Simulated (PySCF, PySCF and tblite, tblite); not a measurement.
# C₅H₁₁NSe: a path driven as rotation about a bond, and NMR exchange, part 3 of 3

PySCF and tblite. Atoms count from 0. The steps go on from the part before.

## 13. Single-point energy: PBE0/pcSseg-1

What the job is given:

```
{"job": {"kind": "sp", "xc": "PBE0", "basis": "pcSseg-1", "pop": false}, "charge": 0, "multiplicity": 1}
C      0.058968     2.722128    -2.076736
C      0.136391     2.011830    -0.726530
N      0.015839     0.558071    -0.731149
C     -1.148240     0.043033    -1.424396
C      1.189903    -0.156385    -1.020845
C      1.674045    -0.975522     0.122338
Se     2.046415    -0.156240    -2.581897
H      0.200590     3.789203    -1.925777
H      0.835326     2.366225    -2.749644
H     -0.908894     2.565059    -2.545358
H      1.090043     2.246802    -0.245214
H     -0.667820     2.378248    -0.078713
H     -1.284127    -1.003268    -1.148503
H     -1.057248     0.103878    -2.517261
H     -2.021209     0.608101    -1.102753
H      0.882712    -1.652297     0.446627
H      2.561907    -1.544319    -0.139657
H      1.892422    -0.321125     0.967539
```

Log:

```text
coarse grid: 65544 points
cycle   1  E = -2652.4806886716  dE = -2.820e-01  |g| = 7.469e-01  |ddm| = 3.827e+00
cycle   2  E = -2652.4280042953  dE =  5.268e-02  |g| = 6.891e-01  |ddm| = 9.766e-01
cycle   3  E = -2652.4939164908  dE = -6.591e-02  |g| = 4.188e-01  |ddm| = 9.428e-01
cycle   4  E = -2652.5388231662  dE = -4.491e-02  |g| = 9.465e-02  |ddm| = 4.915e-01
cycle   5  E = -2652.5408957870  dE = -2.073e-03  |g| = 1.988e-02  |ddm| = 1.178e-01
cycle   6  E = -2652.5409953410  dE = -9.955e-05  |g| = 5.453e-03  |ddm| = 2.925e-02
cycle   7  E = -2652.5410011296  dE = -5.789e-06  |g| = 1.851e-03  |ddm| = 5.946e-03
final grid: 139200 points
cycle   8  E = -2652.5410283420  dE =  2.015e-06  |g| = 3.332e-03  |ddm| = 6.050e-03
cycle   9  E = -2652.5410167192  dE =  1.162e-05  |g| = 7.306e-03  |ddm| = 1.052e-02
cycle  10  E = -2652.5410312562  dE = -1.454e-05  |g| = 9.165e-04  |ddm| = 7.603e-03
cycle  11  E = -2652.5410314381  dE = -1.820e-07  |g| = 9.419e-05  |ddm| = 8.450e-04
cycle  12  E = -2652.5410314405  dE = -2.387e-09  |g| = 1.731e-05  |ddm| = 1.214e-04
cycle  13  E = -2652.5410314406  dE = -7.776e-11  |g| = 3.431e-06  |ddm| = 1.970e-05
converged SCF energy = -2652.5410314406
```

It took 15 s on 1 thread of Arm Neoverse V2, shared host; peak memory 0.74 GiB.

Key values: HOMO -5.94 eV, LUMO -2.21 eV; dipole 2.15 D.

## 14. Shieldings, end: PBE0/pcSseg-1

What the job is given:

```
{"job": {"kind": "nmr", "xc": "PBE0", "basis": "pcSseg-1", "pop": false}, "charge": 0, "multiplicity": 1}
C     -1.481294    -0.470016     1.258204
C     -1.067472    -0.365731    -0.209648
N      0.086482     0.493719    -0.377699
C     -0.161003     1.917253    -0.351239
C      1.337985     0.046863    -0.442267
C      1.593529    -1.426300    -0.434299
Se     2.742608     1.175646    -0.560454
H     -2.345030    -1.122314     1.353823
H     -0.669038    -0.876667     1.855940
H     -1.739580     0.508779     1.654442
H     -0.850341    -1.357798    -0.605101
H     -1.890495     0.053968    -0.795940
H      0.329113     2.375060     0.510772
H     -1.229754     2.105769    -0.304082
H      0.251082     2.382765    -1.248823
H      1.169923    -1.901141     0.450092
H      1.169450    -1.898923    -1.321522
H      2.666511    -1.598119    -0.439721
```

Log:

```text
coarse grid: 65544 points
cycle   1  E = -2652.5112438718  dE = -2.132e-01  |g| = 7.331e-01  |ddm| = 3.793e+00
cycle   2  E = -2652.4221535392  dE =  8.909e-02  |g| = 7.607e-01  |ddm| = 1.465e+00
cycle   3  E = -2652.5336287437  dE = -1.115e-01  |g| = 4.310e-01  |ddm| = 1.284e+00
cycle   4  E = -2652.5782574813  dE = -4.463e-02  |g| = 5.690e-02  |ddm| = 4.744e-01
cycle   5  E = -2652.5788452322  dE = -5.878e-04  |g| = 1.821e-02  |ddm| = 6.055e-02
cycle   6  E = -2652.5789324124  dE = -8.718e-05  |g| = 4.170e-03  |ddm| = 2.299e-02
cycle   7  E = -2652.5789353214  dE = -2.909e-06  |g| = 2.327e-03  |ddm| = 5.355e-03
final grid: 139200 points
cycle   8  E = -2652.5789995465  dE =  2.556e-06  |g| = 4.016e-03  |ddm| = 5.644e-03
cycle   9  E = -2652.5789908786  dE =  8.668e-06  |g| = 7.147e-03  |ddm| = 9.498e-03
cycle  10  E = -2652.5790034305  dE = -1.255e-05  |g| = 5.274e-04  |ddm| = 6.327e-03
cycle  11  E = -2652.5790034841  dE = -5.358e-08  |g| = 1.074e-04  |ddm| = 5.706e-04
cycle  12  E = -2652.5790034872  dE = -3.078e-09  |g| = 7.789e-06  |ddm| = 1.177e-04
cycle  13  E = -2652.5790034872  dE = -1.000e-11  |g| = 3.129e-06  |ddm| = 8.339e-06
converged SCF energy = -2652.5790034872

GIAO shielding tensors (ppm)
atom      isotropic    diamagn.    paramagn.     s11        s22        s33       span
  0 C      171.413     248.851     -77.438    154.223    172.574    187.444     33.221
  1 C      134.530     247.589    -113.058    113.887    121.465    168.239     54.352
  2 N       87.749     333.413    -245.664    -57.938    147.245    173.942    231.880
  3 C      139.439     245.855    -106.416    116.215    132.239    169.863     53.648
  4 C      -35.271     254.621    -289.893   -202.858    -23.692    120.736    323.594
  5 C      151.902     248.674     -96.772    125.345    147.081    183.278     57.933
  6 Se     809.169    2999.949   -2190.780    100.624    782.190   1544.694   1444.069
  7 H       30.808      29.188       1.620     26.666     27.185     38.574     11.908
  8 H       30.544      31.342      -0.799     26.114     30.205     35.312      9.198
  9 H       30.235      30.846      -0.611     25.686     29.879     35.140      9.453
 10 H       27.768      32.965      -5.197     23.432     28.932     30.941      7.509
 11 H       28.435      31.838      -3.403     24.079     27.849     33.376      9.297
 12 H       27.942      29.940      -1.998     23.782     26.873     33.172      9.390
 13 H       28.868      30.943      -2.075     24.200     28.860     33.545      9.345
 14 H       27.552      29.428      -1.877     22.400     27.015     33.240     10.840
 15 H       29.150      31.071      -1.920     24.195     29.537     33.720      9.525
 16 H       28.950      29.844      -0.894     24.646     28.129     34.075      9.429
 17 H       28.086      29.094      -1.008     22.095     30.764     31.398      9.303
```

Run time: 26 s. Hardware: 1 thread of Arm Neoverse V2, shared host; peak memory 0.96 GiB.

Key values: HOMO -5.29 eV, LUMO -0.66 eV; dipole 5.36 D.

## 15. Single-point energy, saddle of leg 1: PBE0/pcSseg-1

What the job is given:

```
{"job": {"kind": "sp", "xc": "PBE0", "basis": "pcSseg-1", "pop": false}, "charge": 0, "multiplicity": 1}
C     -1.563574    -0.636348     0.877152
C     -1.263544    -0.146769    -0.542108
N     -0.022699     0.580495    -0.746540
C      0.174795     1.750018     0.082216
C      1.132004    -0.188571    -0.956989
C      1.719511    -0.998355     0.150351
Se     1.843512    -0.167936    -2.576075
H     -2.531118    -1.132108     0.881518
H     -0.817889    -1.345094     1.227095
H     -1.606305     0.198238     1.572704
H     -1.249902    -0.995302    -1.231723
H     -2.068875     0.526072    -0.857239
H      1.018426     2.313896    -0.316299
H      0.373565     1.524371     1.139217
H     -0.719231     2.369105     0.016831
H      1.179404    -1.944154     0.234704
H      2.761444    -1.228815    -0.058960
H      1.640478    -0.478744     1.104146
```

Log:

```text
coarse grid: 65544 points
cycle   1  E = -2652.4720698741  dE = -2.681e-01  |g| = 7.477e-01  |ddm| = 3.844e+00
cycle   2  E = -2652.4208421378  dE =  5.123e-02  |g| = 6.873e-01  |ddm| = 1.069e+00
cycle   3  E = -2652.4862711335  dE = -6.543e-02  |g| = 4.245e-01  |ddm| = 9.756e-01
cycle   4  E = -2652.5323712727  dE = -4.610e-02  |g| = 9.075e-02  |ddm| = 4.958e-01
cycle   5  E = -2652.5342406765  dE = -1.869e-03  |g| = 2.136e-02  |ddm| = 1.128e-01
cycle   6  E = -2652.5343487034  dE = -1.080e-04  |g| = 4.809e-03  |ddm| = 2.727e-02
cycle   7  E = -2652.5343527755  dE = -4.072e-06  |g| = 1.982e-03  |ddm| = 5.261e-03
final grid: 139200 points
cycle   8  E = -2652.5343230414  dE =  2.043e-06  |g| = 3.436e-03  |ddm| = 6.418e-03
cycle   9  E = -2652.5343120838  dE =  1.096e-05  |g| = 7.239e-03  |ddm| = 1.071e-02
cycle  10  E = -2652.5343259970  dE = -1.391e-05  |g| = 1.015e-03  |ddm| = 7.650e-03
cycle  11  E = -2652.5343262325  dE = -2.355e-07  |g| = 9.731e-05  |ddm| = 1.025e-03
cycle  12  E = -2652.5343262349  dE = -2.353e-09  |g| = 1.580e-05  |ddm| = 1.056e-04
cycle  13  E = -2652.5343262350  dE = -5.912e-11  |g| = 2.952e-06  |ddm| = 1.447e-05
converged SCF energy = -2652.5343262350
```

Wall time 14 s (1 thread of Arm Neoverse V2, shared host); peak memory 0.74 GiB.

In short: HOMO -5.68 eV, LUMO -2.17 eV; dipole 3.21 D.

## 16. Second level: PBE0/pcSseg-1 + D3(BJ)

What the job is given:

```
{"job": {"smiles": "CCN(C)C(C)=[Se]", "charge": 0, "mult": 1, "motion": "rotation", "what": "amide", "atoms": [4, 2], "drives": [{"terms": [["t", [5, 4, 2, 1], 0.25], ["t", [5, 4, 2, 3], 0.25], ["t", [6, 4, 2, 1], 0.25], ["t", [6, 4, 2, 3], 0.25]], "by": 180, "n": 12}], "flip": [4, 2], "study": "path", "level": {"kind": "nmr", "xc": "PBE0", "basis": "pcSseg-1", "wide": true}, "fields": [400, 500, 800], "first": 1, "seed": 792, "kind": "pathvar"}, "charge": 0, "multiplicity": 1}
C     -2.152864    -0.704013     0.345269
C     -1.329157     0.046193    -0.694969
N      0.035283     0.246307    -0.249930
C      0.281661     1.392937     0.594835
C      1.001552    -0.624721    -0.533971
C      2.373351    -0.334177    -0.021063
Se     0.731167    -2.127740    -1.496865
H     -3.169238    -0.834450    -0.014187
H     -1.717872    -1.685460     0.516999
H     -2.180932    -0.161792     1.288217
H     -1.304389    -0.530368    -1.622125
H     -1.769365     1.024125    -0.905460
H      0.980510     2.086240     0.120143
H      0.696502     1.092583     1.559186
H     -0.655590     1.914618     0.771174
H      2.390989    -0.351306     1.069446
H      3.062812    -1.089234    -0.387888
H      2.716823     0.646575    -0.350467
```

Log:

```text
stationary points (kcal/mol above the start)
  n  kind          group   xTB      DFT    lowest mode
  0  minimum      C1       0.00     0.00      53.3
  1  saddle       C1      22.23    27.96    -120.2
  2  saddle       C1      20.57    23.65    -119.4
  3  minimum      C1       0.58     0.08      59.3

GFN2-xTB energies: T/K, barrier G, reaction G (kcal/mol), k forward, k back (1/s)
 150.00    19.74     0.77   5.49e-17   7.24e-16
 200.00    19.81     0.78    9.6e-10   6.78e-09
 250.00    19.88     0.78   2.25e-05   0.000108
 298.15    19.95     0.78     0.0156     0.0578
 350.00    20.03     0.77       2.47       7.44
 400.00    20.11     0.76       96.3        249
 500.00    20.27     0.72    1.7e+04   3.53e+04

B3LYP/pcSseg-1 + D3(BJ) energies: T/K, barrier G, reaction G (kcal/mol), k forward, k back (1/s)
 150.00    21.67     0.27   8.25e-20   2.06e-19
 200.00    21.74     0.28   7.24e-12   1.47e-11
 250.00    21.82     0.28   4.42e-07    7.8e-07
 298.15    21.89     0.28   0.000561   0.000898
 350.00    21.97     0.27       0.14      0.207
 400.00    22.05     0.26       7.53       10.4
 500.00    22.21     0.23   2.07e+03    2.6e+03

PBE0/pcSseg-1 + D3(BJ) energies: T/K, barrier G, reaction G (kcal/mol), k forward, k back (1/s)
 150.00    22.81     0.27   1.83e-21   4.53e-21
 200.00    22.88     0.28   4.15e-13   8.38e-13
 250.00    22.95     0.28   4.49e-08    7.9e-08
 298.15    23.02     0.28   8.25e-05   0.000132
 350.00    23.10     0.27     0.0273     0.0402
 400.00    23.18     0.26        1.8       2.49
 500.00    23.35     0.23        659        826
```

It took 3.3 min on 1 thread of Arm Neoverse V2, shared host; peak memory 1 GiB. This counts the runs that the step sums up.

Barriers by level (kcal/mol; entropies in cal/(mol K)). Zero-point and thermal terms come from xTB in every row. ΔG‡ leaves symmetry out; the rate counts one path and all 2 saddles; effective ΔG‡, where given, is the barrier that would give that rate by Eyring's equation alone:

| level | ΔE‡ | with zero-point | ΔH‡ | ΔS‡ | ΔG‡ (298 K) | ΔE of reaction | k at 298 K (1/s) | effective ΔG‡ |
| --- | --- | --- | --- | --- | --- | --- | --- | --- |
| GFN2-xTB | 20.57 | 19.54 | 19.14 | -2.7 | 19.95 | 0.58 | 0.016 | 19.92 |
| B3LYP/pcSseg-1 + D3(BJ) | 22.51 | 21.48 | 21.08 | -2.7 | 21.89 | 0.08 | 0.00056 | 21.89 |
| PBE0/pcSseg-1 + D3(BJ) | 23.65 | 22.61 | 22.21 | -2.7 | 23.02 | 0.08 | 8.2e-05 | 23.02 |

## 17. Outcome

What follows sums up all 3 parts.

| quantity | value |
| --- | --- |
| barrier (B3LYP/pcSseg-1 + D3(BJ)) | ΔE‡ 22.5, ΔG‡(298 K) 21.9 kcal/mol |
| barrier (GFN2-xTB) | ΔE‡ 20.6 kcal/mol |
| rate at 298 K | 0.00056 s⁻¹ |
| end of the path | 0.1 kcal/mol from the start |

DFT puts the top 22.5 kcal/mol above the start (xTB: 20.6); the rate from the DFT barrier is 0.00056 s⁻¹ at 298 K. An error of 1.4 kcal/mol changes that rate tenfold. PBE0/pcSseg-1 + D3(BJ) moves the barrier from 22.5 to 23.6 kcal/mol.
